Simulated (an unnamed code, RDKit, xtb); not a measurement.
# Which structure has the formula C2H4Al2F?, part 2 of 2

Given the formula C2H4Al2F (odd number of electrons) and nothing else, which arrangement of the atoms is the most stable in the gas at 298.15 K, and what are its properties?

xtb, the unnamed code and PySCF; isolated molecules. The steps go on from the part before.

## (11) c294b at MP2/def2-TZVPP

Input file input.yaml:

```yaml
crystal:
  periodic: [false, false, false]
  atoms:
    - {symbol: C, position_ang: [-0.435177, -0.202452, -0.359300]}
    - {symbol: C, position_ang: [-1.040280, 0.086390, 0.821884]}
    - {symbol: Al, position_ang: [1.070685, 1.002454, -0.650895]}
    - {symbol: Al, position_ang: [-0.424426, 1.556898, 2.048283]}
    - {symbol: F, position_ang: [0.991520, 2.000193, 0.824394]}
    - {symbol: H, position_ang: [-0.765638, -1.004749, -1.035581]}
    - {symbol: H, position_ang: [-1.912279, -0.547715, 1.078390]}
    - {symbol: H, position_ang: [-1.338607, 2.863665, 2.063709]}
    - {symbol: H, position_ang: [0.342577, 1.077045, 3.361710]}
basis:
  gaussian: {orbitals: def2-TZVPP}
magnetization: {spin_polarized: true, initial_magnetization: 1}
correlation: {method: mp2, frozen_orbitals: {F: 1, C: 1, Al: 5, H: 0}}
```

Launch:

```console
$ dft run input.yaml --threads 2 --pin off --max-ram 4350MiB --events-out events.jsonl --progress --plain --runs-dir runs
```

Log, shortened:

```text
Warning: RAYON_NUM_THREADS=2 ignored (pool sized by the plan → 2); use --threads N
Functional definition: HF
  name "HF"
[...]
1398 factors; integrals over basis functions are off by at most 1.6e-3 eV
[...]
mean field -17999.23870131 eV, -661.4598219511 hartree, gradient 3.0e-6 eV, S^2 0.794621; 2 other end points of the search recorded, 0 dependent functions left out
13 core orbitals not correlated: weight in the atoms' cores, before any rotation towards them, 1.000 or more for the frozen orbitals, at most 0.000 for the correlated occupied ones
reference -17999.23870131 eV, -661.4598219511 hartree; 13, 12 occupied and 207, 208 virtual orbitals, 1398 factors
second order -19.05379814 eV of doubles, -0.00000000 eV of singles
Total energy: -18018.29249946 eV, -662.1600361177 hartree
```

It took 13 s on 2 threads of Arm Neoverse V1, shared host; peak memory 0.61 GiB.

## (12) c698a at CCSD(T)/def2-SVP

Input file input.yaml:

```yaml
crystal:
  periodic: [false, false, false]
  atoms:
    - symbol: C
      position_ang: [-0.798906, 0.441765, 0.958812]
    - symbol: C
      position_ang: [-1.309149, -0.732210, 0.567128]
    - symbol: Al
      position_ang: [0.779402, 1.649589, 0.569283]
    - symbol: Al
      position_ang: [-1.458378, 1.746670, 2.316148]
    - symbol: F
      position_ang: [-0.012915, 2.774081, 1.907018]
    - symbol: H
      position_ang: [2.163586, 1.172831, 1.194812]
    - symbol: H
      position_ang: [0.675030, 2.479451, -0.785335]
    - symbol: H
      position_ang: [-0.817109, -1.344134, -0.207213]
    - symbol: H
      position_ang: [-2.233275, -1.172049, 0.971679]
basis:
  gaussian:
    orbitals: def2-SVP
magnetization:
  spin_polarized: true
  initial_magnetization: 1
correlation:
  method: ccsd_t
  frozen_orbitals: {F: 1, C: 1, Al: 5, H: 0}
scf:
  omitted_lower_state_checks: [cluster_reference]
```

Launch:

```console
$ dft run input.yaml --threads 2 --pin off --max-ram 4350MiB --events-out events.jsonl --progress --plain --runs-dir runs
```

Log, shortened:

```text
Warning: RAYON_NUM_THREADS=2 ignored (pool sized by the plan → 2); use --threads N
[... 2 set-up lines as earlier in the session ...]
[...]
940 factors; integrals over basis functions are off by at most 1.1e-3 eV
[...]
mean field -17988.66128858 eV, -661.0711092027 hartree, gradient 2.9e-6 eV, S^2 0.955501; 3 other end points of the search recorded, 0 dependent functions left out
13 core orbitals not correlated: weight in the atoms' cores, before any rotation towards them, 1.000 or more for the frozen orbitals, at most 0.000 for the correlated occupied ones
reference -17988.66128858 eV, -661.0711092027 hartree; 13, 12 occupied and 72, 73 virtual orbitals, 940 factors
second order -14.86490808 eV of doubles, -0.00000000 eV of singles
cycle   1  -15.49819798 eV  change   -6.3e-1 eV  update   1.2e-1
[...]
cycle  13  -16.29000277 eV  change   -1.7e-5 eV  update   1.9e-5
perturbative correction -0.51247341 eV, -0.0188330506 hartree
Total energy: -18005.46376476 eV, -661.6885888131 hartree
Checks for a lower state left out: cluster_reference
```

Wall time 20 s (2 threads of Arm Neoverse V1, shared host); peak memory 0.7 GiB.

## (13) Free energies and the winner

Energies in kcal/mol from c294b; G adds the thermal terms to the CCSD(T)/def2-SVP + MP2/def2-TZVPP - MP2/def2-SVP energy.

| label | SMILES | spin | r2SCAN-D4/def2-SVP, relaxed | HF/def2-SVP | MP2/def2-SVP | CCSD(T)/def2-SVP + MP2/def2-TZVPP - MP2/def2-SVP | G | share at equilibrium | T1 |
| --- | --- | --- | --- | --- | --- | --- | --- | --- | --- |
| c294b | [CH]1[CH][AlH2][F][Al]1 ‡ | doublet | 0.0 | 0.0 | 0.0 | 0.0 | 0.0 | 99.5 % | 0.021 |
| c698a | [CH2][C]1[Al][F][AlH2]1 ‡ | doublet | 2.7 | 6.1 | 9.6 | 3.7 | 3.1 | 0.5 % | 0.032 |
| c037ar | [CH2]1[CH]2[Al][F][AlH]12 ‡ | doublet | 3.6 | 17.1 | 12.2 | 7.3 | 9.0 | < 0.1 % | 0.037 |

‡ marks the bonded skeleton alone, with all bonds drawn single: no Lewis structure was assigned that passes a check against the bond lengths.

Lowest found: c294b, `[CH]1[CH][AlH2][F][Al]1` ‡, a doublet of point group Cs. Bond lengths: C1–C2 1.358 Å, C1–Al3 1.950 Å, C2–Al4 2.011 Å, Al3–F5 1.783 Å, Al4–F5 1.923 Å, C1–H6 1.100 Å, C2–H7 1.108 Å, Al4–H8 1.595 Å, Al4–H9 1.595 Å. Some angles: C1–C2–Al4 123.3°, C2–C1–Al3 110.0°, C1–Al3–F5 100.8°, C2–Al4–F5 90.3°, Al3–F5–Al4 115.5°, C1–C2–H7 115.5°, Al4–C2–H7 121.2°, C2–C1–H6 123.8°, Al3–C1–H6 126.2°, C2–Al4–H8 115.4°.

```xyz
9

C    -0.4352   -0.2025   -0.3593
C    -1.0403    0.0864    0.8219
Al    1.0707    1.0025   -0.6509
Al   -0.4244    1.5569    2.0483
F     0.9915    2.0002    0.8244
H    -0.7656   -1.0047   -1.0356
H    -1.9123   -0.5477    1.0784
H    -1.3386    2.8637    2.0637
H     0.3426    1.0770    3.3617
```

‡ marks the bonded skeleton alone, with all bonds drawn single: no Lewis structure was assigned that passes a check against the bond lengths.

## (14) Density, orbitals and dipole (PBE0/def2-TZVPD)

Input file input.yaml:

```yaml
crystal:
  periodic: [false, false, false]
  atoms:
    - symbol: C
      position_ang: [-0.435177, -0.202452, -0.359300]
    - symbol: C
      position_ang: [-1.040280, 0.086390, 0.821884]
    - symbol: Al
      position_ang: [1.070685, 1.002454, -0.650895]
    - symbol: Al
      position_ang: [-0.424426, 1.556898, 2.048283]
    - symbol: F
      position_ang: [0.991520, 2.000193, 0.824394]
    - symbol: H
      position_ang: [-0.765638, -1.004749, -1.035581]
    - symbol: H
      position_ang: [-1.912279, -0.547715, 1.078390]
    - symbol: H
      position_ang: [-1.338607, 2.863665, 2.063709]
    - symbol: H
      position_ang: [0.342577, 1.077045, 3.361710]
basis:
  gaussian: {orbitals: def2-TZVPD}
total_charge: 0
magnetization: {spin_polarized: true, initial_magnetization: 1}
hamiltonian: {xc: pbe0}
output: {forces: true, orbitals: {seedname: orbitals}}
```

Launch:

```console
$ dft run input.yaml --threads 2 --pin off --max-ram 4350MiB --events-out events.jsonl --progress --plain --runs-dir runs
```

Log, shortened:

```text
Warning: RAYON_NUM_THREADS=2 ignored (pool sized by the plan → 2); use --threads N
Functional definition: PBE0
  name "PBE0"
[...]
1337 factors; their error is unknown
[...]
mean field -18041.10931761 eV, -662.9985387190 hartree, gradient 2.8e-5 eV, S^2 0.755456; 0 other end points of the search recorded, 0 dependent functions left out
[...]
reference -18041.10936216 eV, -662.9985403564 hartree; 26, 25 occupied and 210, 211 virtual orbitals, 1337 factors
[...]
Atom 4 at     0.991520     2.000193     0.824394 Å, force     0.036878    -0.127004    -0.222112 eV/Å
Atom 5 at    -0.765638    -1.004749    -1.035581 Å, force     0.128598     0.275673     0.212890 eV/Å
Atom 6 at    -1.912279    -0.547715     1.078390 Å, force     0.270266     0.199254    -0.075757 eV/Å
Atom 7 at    -1.338607     2.863665     2.063709 Å, force     0.037366    -0.024681    -0.003414 eV/Å
Atom 8 at     0.342577     1.077045     3.361710 Å, force    -0.007365     0.022897    -0.038105 eV/Å
Dipole moment:     0.257033    -0.255900    -0.685017 e Å
```

Wall time 17 s (2 threads of Arm Neoverse V1, shared host); peak memory 0.81 GiB.

## (15) Frequencies after a tight-binding relaxation (GFN2-xTB)

Input file start.xyz:

```xyz
9
c294b
C     -0.435177    -0.202452    -0.359300
C     -1.040280     0.086390     0.821884
Al     1.070685     1.002454    -0.650895
Al    -0.424426     1.556898     2.048283
F      0.991520     2.000193     0.824394
H     -0.765638    -1.004749    -1.035581
H     -1.912279    -0.547715     1.078390
H     -1.338607     2.863665     2.063709
H      0.342577     1.077045     3.361710
```

Launch:

```console
$ xtb start.xyz --gfn 2 --ohess tight --uhf 1
```

Log, shortened:

```text
[...]
         ::                     SUMMARY                     ::
         :::::::::::::::::::::::::::::::::::::::::::::::::::::
         :: total energy             -13.172665944578 Eh    ::
         :: gradient norm              0.000308255291 Eh/a0 ::
         :: HOMO-LUMO gap              1.923800429390 eV    ::
         ::.................................................::
         :: SCC energy               -13.286253308651 Eh    ::
         :: -> isotropic ES            0.044771871133 Eh    ::
         :: -> anisotropic ES          0.005740029510 Eh    ::
         :: -> anisotropic XC         -0.000885056779 Eh    ::
         :: -> dispersion             -0.006241009487 Eh    ::
         :: repulsion energy           0.113587364073 Eh    ::
         :: add. restraining           0.000000000000 Eh    ::
         :: total charge               0.000000000000 e     ::
         :::::::::::::::::::::::::::::::::::::::::::::::::::::
[...]
          | TOTAL ENERGY              -13.172665944583 Eh   |
          | TOTAL ENTHALPY            -13.120576710989 Eh   |
          | TOTAL FREE ENERGY         -13.160117549715 Eh   |
          | GRADIENT NORM               0.000308030723 Eh/α |
[...]
```

## (16) The cation at the same geometry (PBE0/def2-TZVPD)

Edit input.yaml of step 14 so:

```diff
@@ -22,6 +22,8 @@
 basis:
-  gaussian: {orbitals: def2-TZVPD}
-total_charge: 0
-magnetization: {spin_polarized: true, initial_magnetization: 1}
-hamiltonian: {xc: pbe0}
-output: {forces: true, orbitals: {seedname: orbitals}}
+  gaussian:
+    orbitals: def2-TZVPD
+magnetization:
+  spin_polarized: false
+total_charge: 1
+hamiltonian:
+  xc: pbe0
```

Launch:

```console
$ dft run input.yaml --threads 2 --pin off --max-ram 4350MiB --events-out events.jsonl --progress --plain --runs-dir runs
```

Log, shortened:

```text
Warning: RAYON_NUM_THREADS=2 ignored (pool sized by the plan → 2); use --threads N
[... 2 set-up lines as earlier in the session ...]
[...]
1337 factors; their error is unknown
[...]
mean field -18032.65488426 eV, -662.6878440241 hartree, gradient 4.1e-5 eV, S^2 0.000000; 0 other end points of the search recorded, 0 dependent functions left out
reference -18032.65492187 eV, -662.6878454060 hartree; 25, 25 occupied and 211, 211 virtual orbitals, 1337 factors
Total energy: -18032.65492187 eV, -662.6878454060 hartree
```

Run time: 6 s. Hardware: 2 threads of Arm Neoverse V1, shared host.

Difference from the parent: 8.45 eV. Only this spin of the product was run; a higher spin can lie lower.

## (17) The anion at the same geometry (PBE0/def2-TZVPD)

Input file input.yaml:

```yaml
crystal:
  periodic: [false, false, false]
  atoms:
    - {symbol: C, position_ang: [-0.435177, -0.202452, -0.359300]}
    - {symbol: C, position_ang: [-1.040280, 0.086390, 0.821884]}
    - {symbol: Al, position_ang: [1.070685, 1.002454, -0.650895]}
    - {symbol: Al, position_ang: [-0.424426, 1.556898, 2.048283]}
    - {symbol: F, position_ang: [0.991520, 2.000193, 0.824394]}
    - {symbol: H, position_ang: [-0.765638, -1.004749, -1.035581]}
    - {symbol: H, position_ang: [-1.912279, -0.547715, 1.078390]}
    - {symbol: H, position_ang: [-1.338607, 2.863665, 2.063709]}
    - {symbol: H, position_ang: [0.342577, 1.077045, 3.361710]}
basis:
  gaussian:
    orbitals: def2-TZVPD
total_charge: -1
hamiltonian:
  xc: {name: PBE0}
scf:
  lower_state_search: off
```

Launch:

```console
$ dft run input.yaml --threads 2 --pin off --max-ram 4350MiB --events-out events.jsonl --progress --plain --runs-dir runs
```

Log, shortened:

```text
Warning: RAYON_NUM_THREADS=2 ignored (pool sized by the plan → 2); use --threads N
[... 2 set-up lines as earlier in the session ...]
[...]
1337 factors; their error is unknown
[...]
mean field -18042.90869072 eV, -663.0646644614 hartree, gradient 5.3e-6 eV, S^2 0.000000; 0 other end points of the search recorded, 0 dependent functions left out
reference -18042.90873720 eV, -663.0646661692 hartree; 26, 26 occupied and 210, 210 virtual orbitals, 1337 factors
Total energy: -18042.90873720 eV, -663.0646661692 hartree
Checks for a lower state left out: stability, starts, cluster_reference, orbital_swaps, neighbouring_geometries, increment
```

Wall time 3.6 s (2 threads of Arm Neoverse V1, shared host).

Parent less the species with the added electron: 1.80 eV.

## (18) The quartet at the same geometry (PBE0/def2-TZVPD)

Input file input.yaml:

```yaml
crystal:
  periodic: [false, false, false]
  atoms:
    - symbol: C
      position_ang: [-0.435177, -0.202452, -0.359300]
    - symbol: C
      position_ang: [-1.040280, 0.086390, 0.821884]
    - symbol: Al
      position_ang: [1.070685, 1.002454, -0.650895]
    - symbol: Al
      position_ang: [-0.424426, 1.556898, 2.048283]
    - symbol: F
      position_ang: [0.991520, 2.000193, 0.824394]
    - symbol: H
      position_ang: [-0.765638, -1.004749, -1.035581]
    - symbol: H
      position_ang: [-1.912279, -0.547715, 1.078390]
    - symbol: H
      position_ang: [-1.338607, 2.863665, 2.063709]
    - symbol: H
      position_ang: [0.342577, 1.077045, 3.361710]
basis:
  gaussian: {orbitals: def2-TZVPD}
magnetization: {spin_polarized: true, initial_magnetization: 3}
hamiltonian: {xc: pbe0}
```

Launch:

```console
$ dft run input.yaml --threads 2 --pin off --max-ram 4350MiB --events-out events.jsonl --progress --plain --runs-dir runs
```

Log, shortened:

```text
Warning: RAYON_NUM_THREADS=2 ignored (pool sized by the plan → 2); use --threads N
[... 2 set-up lines as earlier in the session ...]
[...]
1337 factors; their error is unknown
[...]
mean field -18037.54054491 eV, -662.8673887415 hartree, gradient 7.6e-6 eV, S^2 3.758414; 4 other end points of the search recorded, 0 dependent functions left out
reference -18037.54059054 eV, -662.8673904184 hartree; 27, 24 occupied and 209, 212 virtual orbitals, 1337 factors
Total energy: -18037.54059054 eV, -662.8673904184 hartree
```

Wall time 36 s (2 threads of Arm Neoverse V1, shared host); peak memory 1.1 GiB.

It lies 3.57 eV above the doublet.

## (19) What came out

This closing draws on all 2 parts.

| quantity | value |
| --- | --- |
| lowest structure found | [CH]1[CH][AlH2][F][Al]1 ‡, doublet, Cs |
| next finalist | [CH2][C]1[Al][F][AlH2]1 ‡, doublet, 3.1 kcal/mol higher in G |
| share at equilibrium, among the finalists | 99.5 % |
| funnel | 213 starts, 108 minima at GFN2-xTB, 16 screening runs, 5 rescued, 4 relaxed, 3 ranked |
| harmonic wavenumbers, lowest and highest (r2SCAN-D4/def2-SVP) | 114 and 3113 cm⁻¹ |
| rotational constants, same geometry | 0.1625, 0.1039, 0.0653 cm⁻¹ |
| dipole moment (PBE0/def2-TZVPD) | 3.72 D |
| HOMO energy (highest over α and β) (PBE0/def2-TZVPD) | -6.53 eV |
| LUMO energy (lowest over α and β) (PBE0/def2-TZVPD) | -3.36 eV |
| vertical ionisation energy (to the singlet cation) | 8.45 eV |
| vertical electron affinity | 1.80 eV |
| vertical quartet less doublet | +3.57 eV |

In words: The lowest structure found is `[CH]1[CH][AlH2][F][Al]1` ‡. Among the finalists first place is clear (3.1 kcal/mol); structures outside the list aren't covered. r2SCAN-D4/def2-SVP, relaxed, HF/def2-SVP and MP2/def2-SVP already put its bonding pattern lowest among the structures in one piece. 38 minima inside the window were never screened. The search is not exhaustive (a finite list of starts, one conformer a finalist), so a lower isomer can't be ruled out. Patterns outside the rules of the enumeration were met only by chance.

‡ marks the bonded skeleton alone, with all bonds drawn single: no Lewis structure was assigned that passes a check against the bond lengths.
